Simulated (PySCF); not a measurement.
# TeF⁺ (triplet) at other levels of theory

Aim: see what other levels and later steps give for TeF⁺ (triplet).

Program: PySCF 2.14.0. Level of theory: each script names its method and basis. These are calculated values, not measurements.

5 further runs of the same task are left out: 2 for a known fault of the program, 3 that didn't finish.

### 1 Starting geometry

TeF⁺ (triplet): 2 atoms, charge 1, spin multiplicity 3.

Bond lengths: Te1–F2 2.035 Å.

### 2 Base script

Contents of input.py:

```python
from pyscf import gto, scf, mp

mol = gto.M(
    atom='Te 0 0 0; F 0 0 2.035',
    basis='lanl2dz',
    ecp={'Te': 'lanl2dz'},
    charge=1,
    spin=2,
    verbose=4,
)
mf = scf.UHF(mol)
mf.kernel()
mp.MP2(mf, frozen=1).kernel()
mf.dip_moment()
print('orbital energies (hartree):', [e[max(0, n-3):n+3].round(4) for e, n in zip(mf.mo_energy, mol.nelec)])
```

The run is started by

```bash
> OMP_NUM_THREADS=1 python input.py
```

What it wrote:

```text
PySCF version 2.14.0

[INPUT] verbose = 4
[INPUT] num. atoms = 2
[INPUT] num. electrons = 14
[INPUT] charge = 1
[INPUT] spin (= nelec alpha-beta = 2S) = 2
[INPUT] symmetry False subgroup None
[INPUT] Mole.unit = angstrom
[INPUT] Symbol           X                Y                Z      unit          X                Y                Z       unit  Magmom
[INPUT]  1 Te     0.000000000000   0.000000000000   0.000000000000 AA    0.000000000000   0.000000000000   0.000000000000 Bohr   0.0
[INPUT]  2 F      0.000000000000   0.000000000000   2.035000000000 AA    0.000000000000   0.000000000000   3.845592663490 Bohr   0.0

nuclear repulsion = 14.0420488401376
number of shells = 9
number of NR pGTOs = 37
number of NR cGTOs = 17
basis = lanl2dz
ecp = {'Te': 'lanl2dz'}

******** <class 'pyscf.scf.uhf.UHF'> ********
method = UHF
initial guess = minao
damping factor = 0
level_shift factor = 0
DIIS = <class 'pyscf.scf.diis.CDIIS'>
diis_start_cycle = 1
diis_space = 8
diis_damp = 0
SCF conv_tol = 1e-09
SCF conv_tol_grad = None
SCF max_cycles = 50
direct_scf = True
direct_scf_tol = 1e-13
number electrons alpha = 8  beta = 6
Set gradient conv threshold to 3.16228e-05
init E= -103.01752579542
[... the frontier-level lines of each cycle are left out ...]

cycle= 1 E= -106.803360574364  delta_E= -3.79  |g|= 0.47  |ddm|= 2.22
cycle= 2 E= -106.870006310772  delta_E= -0.0666  |g|= 0.471  |ddm|= 0.76
cycle= 3 E= -106.951772221622  delta_E= -0.0818  |g|= 0.0406  |ddm|= 0.283
cycle= 4 E= -106.954500982819  delta_E= -0.00273  |g|= 0.0166  |ddm|= 0.0851
cycle= 5 E= -106.955272796497  delta_E= -0.000772  |g|= 0.0104  |ddm|= 0.0373
cycle= 6 E= -106.955699792331  delta_E= -0.000427  |g|= 0.00924  |ddm|= 0.0279
cycle= 7 E= -106.956185587262  delta_E= -0.000486  |g|= 0.0087  |ddm|= 0.0343
cycle= 8 E= -106.957553935408  delta_E= -0.00137  |g|= 0.00763  |ddm|= 0.107
cycle= 9 E= -106.958679437962  delta_E= -0.00113  |g|= 0.00682  |ddm|= 0.182
cycle= 10 E= -106.957936507523  delta_E= 0.000743  |g|= 0.00887  |ddm|= 0.143
cycle= 11 E= -106.95869753345  delta_E= -0.000761  |g|= 0.00217  |ddm|= 0.151
cycle= 12 E= -106.958705052266  delta_E= -7.52e-06  |g|= 0.000999  |ddm|= 0.0279
cycle= 13 E= -106.958712202389  delta_E= -7.15e-06  |g|= 0.000308  |ddm|= 0.0165
cycle= 14 E= -106.958713041261  delta_E= -8.39e-07  |g|= 3.78e-05  |ddm|= 0.00439
cycle= 15 E= -106.958713048715  delta_E= -7.45e-09  |g|= 8.39e-06  |ddm|= 0.000379
cycle= 16 E= -106.958713048491  delta_E= 2.24e-10  |g|= 5.69e-06  |ddm|= 7.86e-05
Extra cycle  E= -106.958713048552  delta_E= -6.11e-11  |g|= 4.76e-06  |ddm|= 8.27e-06
converged SCF energy = -106.958713048552  <S^2> = 2.2183925  2S+1 = 3.1422237

******** <class 'pyscf.mp.ump2.UMP2'> ********
nocc = (np.int64(7), np.int64(5)), nmo = (16, 16)
frozen orbitals 1
E(UMP2) = -107.092199892917  E_corr = -0.1334868443653
E(SCS-UMP2) = -107.087779920942  E_corr = -0.129066872390191
E_corr(same-spin) = -0.0359046240555792
E_corr(oppo-spin) = -0.0975822203097205

WARN: System has nonzero charge 1; the dipole moment is origin-dependent.
Location of origin: [0. 0. 0.]

Dipole moment(X, Y, Z, Debye): -0.00000,  0.00000, -2.13049
orbital energies (hartree): [array([-0.7622, -0.7085, -0.7085, -0.2321,  0.1806,  0.1806]), array([-0.8958, -0.8958, -0.8569, -0.2925, -0.2925, -0.2256])]
```

It took 0.66 s on 1 thread of Intel Xeon 6975P-C, shared host; peak memory 0.11 GiB.

It gives: E(SCF) = -106.958713 Eh, E(MP2) − E(SCF) = -0.13349 Eh, ⟨S²⟩ = 2.218.

The bond length is a typed value, not an optimised one. The dipole of an ion depends on the origin. The triplet is typed in the script; nothing here shows that it is the ground state.

### 3 CASCI (ROHF)

Edit 1 changes step after the SCF: mp2 → casci; SCF type: UHF → ROHF; active space: none → 8 electrons in 8 orbitals.

Contents of input.py:

```python
from pyscf import gto, scf, mcscf

mol = gto.M(
    atom='Te 0 0 0; F 0 0 2.035',
    basis='lanl2dz',
    ecp={'Te': 'lanl2dz'},
    charge=1,
    spin=2,
    verbose=4,
)
mf = scf.ROHF(mol)
mf.kernel()
mc = mcscf.CASCI(mf, 8, 8)
mc.kernel()
mc.analyze()
mf.dip_moment()
print('orbital energies (hartree):', mf.mo_energy[..., max(0, mol.nelec[1]-3):mol.nelec[0]+3].round(4))
```

The run is started by

```bash
> OMP_NUM_THREADS=1 python input.py
```

What it wrote:

```text
PySCF version 2.14.0

[INPUT] verbose = 4
[INPUT] num. atoms = 2
[INPUT] num. electrons = 14
[INPUT] charge = 1
[INPUT] spin (= nelec alpha-beta = 2S) = 2
[INPUT] symmetry False subgroup None
[INPUT] Mole.unit = angstrom
[INPUT] Symbol           X                Y                Z      unit          X                Y                Z       unit  Magmom
[INPUT]  1 Te     0.000000000000   0.000000000000   0.000000000000 AA    0.000000000000   0.000000000000   0.000000000000 Bohr   0.0
[INPUT]  2 F      0.000000000000   0.000000000000   2.035000000000 AA    0.000000000000   0.000000000000   3.845592663490 Bohr   0.0

nuclear repulsion = 14.0420488401376
number of shells = 9
number of NR pGTOs = 37
number of NR cGTOs = 17
basis = lanl2dz
ecp = {'Te': 'lanl2dz'}

******** <class 'pyscf.scf.rohf.ROHF'> ********
method = ROHF
initial guess = minao
damping factor = 0
level_shift factor = 0
DIIS = <class 'pyscf.scf.diis.CDIIS'>
diis_start_cycle = 1
diis_space = 8
diis_damp = 0
SCF conv_tol = 1e-09
SCF conv_tol_grad = None
SCF max_cycles = 50
direct_scf = True
direct_scf_tol = 1e-13
num. doubly occ = 6  num. singly occ = 2
Set gradient conv threshold to 3.16228e-05
init E= -103.01752579542
  HOMO = -0.0564251750759082  LUMO = 0.0377048727072449  gap/eV = 2.56141
cycle= 1 E= -106.803360574364  delta_E= -3.79  |g|= 0.63  |ddm|= 2.22
  HOMO = -0.559902908407012  LUMO = -0.273341333267785  gap/eV = 7.79774
cycle= 2 E= -106.594501160246  delta_E= 0.209  |g|= 1.09  |ddm|= 1.04
  HOMO = -0.547296941792961  LUMO = -0.288638500077836  gap/eV = 7.03845
cycle= 3 E= -106.940904220606  delta_E= -0.346  |g|= 0.131  |ddm|= 0.625
  HOMO = -0.507969079299615  LUMO = -0.2539187411823  gap/eV = 6.91306
cycle= 4 E= -106.949662601957  delta_E= -0.00876  |g|= 0.0575  |ddm|= 0.112
  HOMO = -0.510601575956954  LUMO = -0.250681490907315  gap/eV = 7.07279
cycle= 5 E= -106.952464374303  delta_E= -0.0028  |g|= 0.0161  |ddm|= 0.0837
  HOMO = -0.505278629800206  LUMO = -0.248706260279871  gap/eV = 6.98169
cycle= 6 E= -106.952669723548  delta_E= -0.000205  |g|= 0.00359  |ddm|= 0.0236
  HOMO = -0.50616919238037  LUMO = -0.247981116544638  gap/eV = 7.02566
cycle= 7 E= -106.952682338738  delta_E= -1.26e-05  |g|= 0.00116  |ddm|= 0.00858
  HOMO = -0.506045081681786  LUMO = -0.248175629598492  gap/eV = 7.01699
cycle= 8 E= -106.95268313574  delta_E= -7.97e-07  |g|= 0.000219  |ddm|= 0.00189
  HOMO = -0.506050312770744  LUMO = -0.248129474418349  gap/eV = 7.01838
cycle= 9 E= -106.952683154755  delta_E= -1.9e-08  |g|= 1.41e-05  |ddm|= 0.000247
  HOMO = -0.506049021719659  LUMO = -0.248134134104554  gap/eV = 7.01822
cycle= 10 E= -106.952683154867  delta_E= -1.12e-10  |g|= 9.46e-07  |ddm|= 1.96e-05
  HOMO = -0.506049631336241  LUMO = -0.248133945765071  gap/eV = 7.01824
Extra cycle  E= -106.952683154867  delta_E= -1.85e-13  |g|= 8.76e-07  |ddm|= 1.08e-06
converged SCF energy = -106.952683154867

******** <class 'pyscf.mcscf.casci.CASCI'> ********
CAS (5e+3e, 8o), ncore = 3, nvir = 6
natorb = False
canonicalization = True
sorting_mo_energy = False
******** <class 'pyscf.fci.direct_spin1.FCISolver'> ********
max. cycles = 200
conv_tol = 1e-08
davidson only = False
linear dependence = 1e-12
level shift = 0.001
max iter space = 12
nroots = 1
pspace_size = 400
spin = None
Density matrix diagonal elements [1.98910391e+00 1.98910391e+00 1.93811596e+00 1.00954131e+00
 1.00954131e+00 6.29773666e-02 8.08118891e-04 8.08118891e-04]
CASCI converged
CASCI E = -106.979900557094  E(CI) = -19.8184447475612  S^2 = 2.0000000
Natural occ [1.99156559e+00 1.99156559e+00 1.93867510e+00 1.00712906e+00
 1.00712906e+00 6.24182216e-02 7.58687275e-04 7.58687275e-04]
Natural orbital (expansion on meta-Lowdin AOs) in CAS space
               #1        #2        #3        #4        #5
0 Te 5s          0.00000   0.00000   0.27644   0.00000  -0.00000
0 Te 6s          0.00000   0.00000   0.14901   0.00000  -0.00000
0 Te 5px         0.11416   0.13766  -0.00000   0.93203   0.18351
0 Te 5py        -0.13766   0.11416   0.00000  -0.18351   0.93203
0 Te 5pz        -0.00000  -0.00000  -0.52121   0.00000  -0.00000
0 Te 6px         0.02524   0.03044  -0.00000   0.24829   0.04889
0 Te 6py        -0.03044   0.02524   0.00000  -0.04889   0.24829
0 Te 6pz        -0.00000  -0.00000  -0.06912   0.00000   0.00000
1 F 1s           0.00000   0.00000   0.00067   0.00000  -0.00000
1 F 2s           0.00000   0.00000   0.11847  -0.00000   0.00000
1 F 3s          -0.00000  -0.00000  -0.00554  -0.00000  -0.00000
1 F 2px          0.62744   0.75660  -0.00000  -0.17971  -0.03538
1 F 2py         -0.75660   0.62744   0.00000   0.03538  -0.17971
1 F 2pz          0.00000   0.00000   0.78144   0.00000  -0.00000
1 F 3px          0.01153   0.01390   0.00000   0.00759   0.00149
1 F 3py         -0.01390   0.01153   0.00000  -0.00149   0.00759
1 F 3pz          0.00000   0.00000   0.01508   0.00000   0.00000
               #6        #7        #8
0 Te 5s          0.16843  -0.00000  -0.00000
0 Te 6s          0.09549  -0.00000   0.00000
0 Te 5px        -0.00000  -0.20898   0.14812
0 Te 5py         0.00000  -0.14812  -0.20898
0 Te 5pz         0.75565   0.00000   0.00000
0 Te 6px        -0.00000   0.78659  -0.55751
0 Te 6py         0.00000   0.55751   0.78659
0 Te 6pz         0.39285  -0.00000  -0.00000
1 F 1s           0.00056  -0.00000   0.00000
1 F 2s          -0.08826  -0.00000   0.00000
1 F 3s          -0.00026   0.00000  -0.00000
1 F 2px          0.00000   0.00534  -0.00379
1 F 2py          0.00000   0.00379   0.00534
1 F 2pz          0.47289   0.00000  -0.00000
1 F 3px         -0.00000   0.05651  -0.04005
1 F 3py         -0.00000   0.04005   0.05651
1 F 3pz          0.07586   0.00000  -0.00000
<mo_coeff-mcscf|mo_coeff-hf>  1      1        0.99999999
<mo_coeff-mcscf|mo_coeff-hf>  2      2        0.99994869
<mo_coeff-mcscf|mo_coeff-hf>  3      3        0.99994870
<mo_coeff-mcscf|mo_coeff-hf>  4      4        1.00000000
<mo_coeff-mcscf|mo_coeff-hf>  5      5        1.00000000
<mo_coeff-mcscf|mo_coeff-hf>  6      6        1.00000000
<mo_coeff-mcscf|mo_coeff-hf>  7      7        1.00000000
<mo_coeff-mcscf|mo_coeff-hf>  8      8        1.00000000
<mo_coeff-mcscf|mo_coeff-hf>  9      9        1.00000000
<mo_coeff-mcscf|mo_coeff-hf>  10     10       1.00000000
<mo_coeff-mcscf|mo_coeff-hf>  11     11       1.00000000
<mo_coeff-mcscf|mo_coeff-hf>  12     12       0.99993262
<mo_coeff-mcscf|mo_coeff-hf>  13     13       0.89205588
<mo_coeff-mcscf|mo_coeff-hf>  13     14       0.45192511
<mo_coeff-mcscf|mo_coeff-hf>  14     13      -0.45192511
<mo_coeff-mcscf|mo_coeff-hf>  14     14       0.89205588
<mo_coeff-mcscf|mo_coeff-hf>  15     15       0.99990042
<mo_coeff-mcscf|mo_coeff-hf>  16     16       0.99996629
<mo_coeff-mcscf|mo_coeff-hf>  17     17       0.99999990
** Largest CI components **
  [alpha occ-orbitals] [beta occ-orbitals]            CI coefficient
  [0 1 2 3 4]          [0 1 2]                         0.976091798707
  [0 1 3 4 5]          [0 1 5]                        -0.149151518139
 ** Mulliken pop on meta-lowdin orthogonal AOs  **
 ** Mulliken pop  **
pop of  0 Te 5s           1.64315
pop of  0 Te 6s           0.27903
pop of  0 Te 5px          0.97254
pop of  0 Te 5py          0.97254
pop of  0 Te 5pz          0.60506
pop of  0 Te 6px          0.06831
pop of  0 Te 6py          0.06831
pop of  0 Te 6pz          0.02046
pop of  1 F 1s            2.00000
pop of  1 F 2s            1.97959
pop of  1 F 3s            0.00194
pop of  1 F 2px           1.95789
pop of  1 F 2py           1.95789
pop of  1 F 2pz           1.46863
pop of  1 F 3px           0.00071
pop of  1 F 3py           0.00071
pop of  1 F 3pz           0.00323
 ** Mulliken atomic charges  **
charge of    0Te =      1.37060
charge of    1F =     -0.37060
Mulliken spin population analysis on meta-Lowdin AOs:
 ** Mulliken pop on meta-lowdin orthogonal AOs  **
 ** Mulliken pop  **
pop of  0 Te 5s          -0.00405
pop of  0 Te 6s          -0.00124
pop of  0 Te 5px          0.89572
pop of  0 Te 5py          0.89572
pop of  0 Te 5pz          0.03544
pop of  0 Te 6px          0.06240
pop of  0 Te 6py          0.06240
pop of  0 Te 6pz          0.00278
pop of  1 F 1s           -0.00000
pop of  1 F 2s            0.00091
pop of  1 F 3s           -0.00000
pop of  1 F 2px           0.04105
pop of  1 F 2py           0.04105
pop of  1 F 2pz          -0.03217
pop of  1 F 3px           0.00004
pop of  1 F 3py           0.00004
pop of  1 F 3pz          -0.00008
 ** Mulliken atomic charges  **
charge of    0Te =      4.05083
charge of    1F =      8.94917
spop of 0 Te 5s        -0.00405
spop of 0 Te 6s        -0.00124
spop of 0 Te 5px        0.89572
spop of 0 Te 5py        0.89572
spop of 0 Te 5pz        0.03544
spop of 0 Te 6px        0.06240
spop of 0 Te 6py        0.06240
spop of 0 Te 6pz        0.00278
spop of 1 F 1s         -0.00000
spop of 1 F 2s          0.00091
spop of 1 F 3s         -0.00000
spop of 1 F 2px         0.04105
spop of 1 F 2py         0.04105
spop of 1 F 2pz        -0.03217
spop of 1 F 3px         0.00004
spop of 1 F 3py         0.00004
spop of 1 F 3pz        -0.00008
Mulliken atomic spins:
spin of  0Te =      1.94917
spin of  1F =      0.05083

WARN: System has nonzero charge 1; the dipole moment is origin-dependent.
Location of origin: [0. 0. 0.]

Dipole moment(X, Y, Z, Debye):  0.00000,  0.00000, -3.10760
orbital energies (hartree): [-0.8639 -0.8639 -0.8114 -0.506  -0.506  -0.2481  0.1963  0.1963]
```

Run time: 0.63 s. Hardware: 1 thread of Intel Xeon 6975P-C, shared host.

This run: E(SCF) = -106.952683 Eh (+0.1641 eV from the base), 10 cycles, E(CAS) − E(SCF) = -0.02722 Eh.

Natural occupations of the active orbitals: 1.99, 1.99, 1.94, 1.01, 1.01, 0.06, 0.00, 0.00. All lie within 0.1 of a whole number.

### 4 ROHF

Edit 2 changes SCF type: UHF → ROHF.

Contents of input.py:

```python
from pyscf import gto, scf, mp

mol = gto.M(
    atom='Te 0 0 0; F 0 0 2.035',
    basis='lanl2dz',
    ecp={'Te': 'lanl2dz'},
    charge=1,
    spin=2,
    verbose=4,
)
mf = scf.ROHF(mol)
mf.kernel()
mp.MP2(mf, frozen=1).kernel()
mf.dip_moment()
print('orbital energies (hartree):', mf.mo_energy[..., max(0, mol.nelec[1]-3):mol.nelec[0]+3].round(4))
```

The run is started by

```bash
> OMP_NUM_THREADS=1 python input.py
```

What it wrote:

```text
PySCF version 2.14.0

[INPUT] verbose = 4
[INPUT] num. atoms = 2
[INPUT] num. electrons = 14
[INPUT] charge = 1
[INPUT] spin (= nelec alpha-beta = 2S) = 2
[INPUT] symmetry False subgroup None
[INPUT] Mole.unit = angstrom
[INPUT] Symbol           X                Y                Z      unit          X                Y                Z       unit  Magmom
[INPUT]  1 Te     0.000000000000   0.000000000000   0.000000000000 AA    0.000000000000   0.000000000000   0.000000000000 Bohr   0.0
[INPUT]  2 F      0.000000000000   0.000000000000   2.035000000000 AA    0.000000000000   0.000000000000   3.845592663490 Bohr   0.0

nuclear repulsion = 14.0420488401376
number of shells = 9
number of NR pGTOs = 37
number of NR cGTOs = 17
basis = lanl2dz
ecp = {'Te': 'lanl2dz'}

******** <class 'pyscf.scf.rohf.ROHF'> ********
method = ROHF
initial guess = minao
damping factor = 0
level_shift factor = 0
DIIS = <class 'pyscf.scf.diis.CDIIS'>
diis_start_cycle = 1
diis_space = 8
diis_damp = 0
SCF conv_tol = 1e-09
SCF conv_tol_grad = None
SCF max_cycles = 50
direct_scf = True
direct_scf_tol = 1e-13
num. doubly occ = 6  num. singly occ = 2
Set gradient conv threshold to 3.16228e-05
init E= -103.01752579542
  HOMO = -0.0564251750759082  LUMO = 0.0377048727072449  gap/eV = 2.56141
cycle= 1 E= -106.803360574364  delta_E= -3.79  |g|= 0.63  |ddm|= 2.22
  HOMO = -0.559902908407012  LUMO = -0.273341333267785  gap/eV = 7.79774
cycle= 2 E= -106.594501160246  delta_E= 0.209  |g|= 1.09  |ddm|= 1.04
  HOMO = -0.547296941792961  LUMO = -0.288638500077836  gap/eV = 7.03845
cycle= 3 E= -106.940904220606  delta_E= -0.346  |g|= 0.131  |ddm|= 0.625
  HOMO = -0.507969079299615  LUMO = -0.2539187411823  gap/eV = 6.91306
cycle= 4 E= -106.949662601957  delta_E= -0.00876  |g|= 0.0575  |ddm|= 0.112
  HOMO = -0.510601575956954  LUMO = -0.250681490907315  gap/eV = 7.07279
cycle= 5 E= -106.952464374303  delta_E= -0.0028  |g|= 0.0161  |ddm|= 0.0837
  HOMO = -0.505278629800206  LUMO = -0.248706260279871  gap/eV = 6.98169
cycle= 6 E= -106.952669723548  delta_E= -0.000205  |g|= 0.00359  |ddm|= 0.0236
  HOMO = -0.50616919238037  LUMO = -0.247981116544638  gap/eV = 7.02566
cycle= 7 E= -106.952682338738  delta_E= -1.26e-05  |g|= 0.00116  |ddm|= 0.00858
  HOMO = -0.506045081681786  LUMO = -0.248175629598492  gap/eV = 7.01699
cycle= 8 E= -106.95268313574  delta_E= -7.97e-07  |g|= 0.000219  |ddm|= 0.00189
  HOMO = -0.506050312770744  LUMO = -0.248129474418349  gap/eV = 7.01838
cycle= 9 E= -106.952683154755  delta_E= -1.9e-08  |g|= 1.41e-05  |ddm|= 0.000247
  HOMO = -0.506049021719659  LUMO = -0.248134134104554  gap/eV = 7.01822
cycle= 10 E= -106.952683154867  delta_E= -1.12e-10  |g|= 9.46e-07  |ddm|= 1.96e-05
  HOMO = -0.506049631336241  LUMO = -0.248133945765071  gap/eV = 7.01824
Extra cycle  E= -106.952683154867  delta_E= -1.85e-13  |g|= 8.76e-07  |ddm|= 1.08e-06
converged SCF energy = -106.952683154867

WARN: RMP2 method does not support ROHF method. ROHF object is converted to UHF object and UMP2 method is called.

******** <class 'pyscf.mp.ump2.UMP2'> ********
nocc = (np.int64(7), np.int64(5)), nmo = (16, 16)
frozen orbitals 1
E(UMP2) = -107.106169578649  E_corr = -0.153486423781927
E(SCS-UMP2) = -107.101615124093  E_corr = -0.148931969225707
E_corr(same-spin) = -0.0406750838222377
E_corr(oppo-spin) = -0.11281133995969

WARN: System has nonzero charge 1; the dipole moment is origin-dependent.
Location of origin: [0. 0. 0.]

Dipole moment(X, Y, Z, Debye):  0.00000,  0.00000, -3.10760
orbital energies (hartree): [-0.8639 -0.8639 -0.8114 -0.506  -0.506  -0.2481  0.1963  0.1963]
```

It took 0.54 s on 1 thread of Intel Xeon 6975P-C, shared host.

Outcome: E(SCF) = -106.952683 Eh (+0.1641 eV from the base), 10 cycles, E(MP2) − E(SCF) = -0.15349 Eh.

On these ROHF orbitals the MP2 class gives a UMP2 expression without the singles term, not ROMP2.

[end of part 1 of 2]
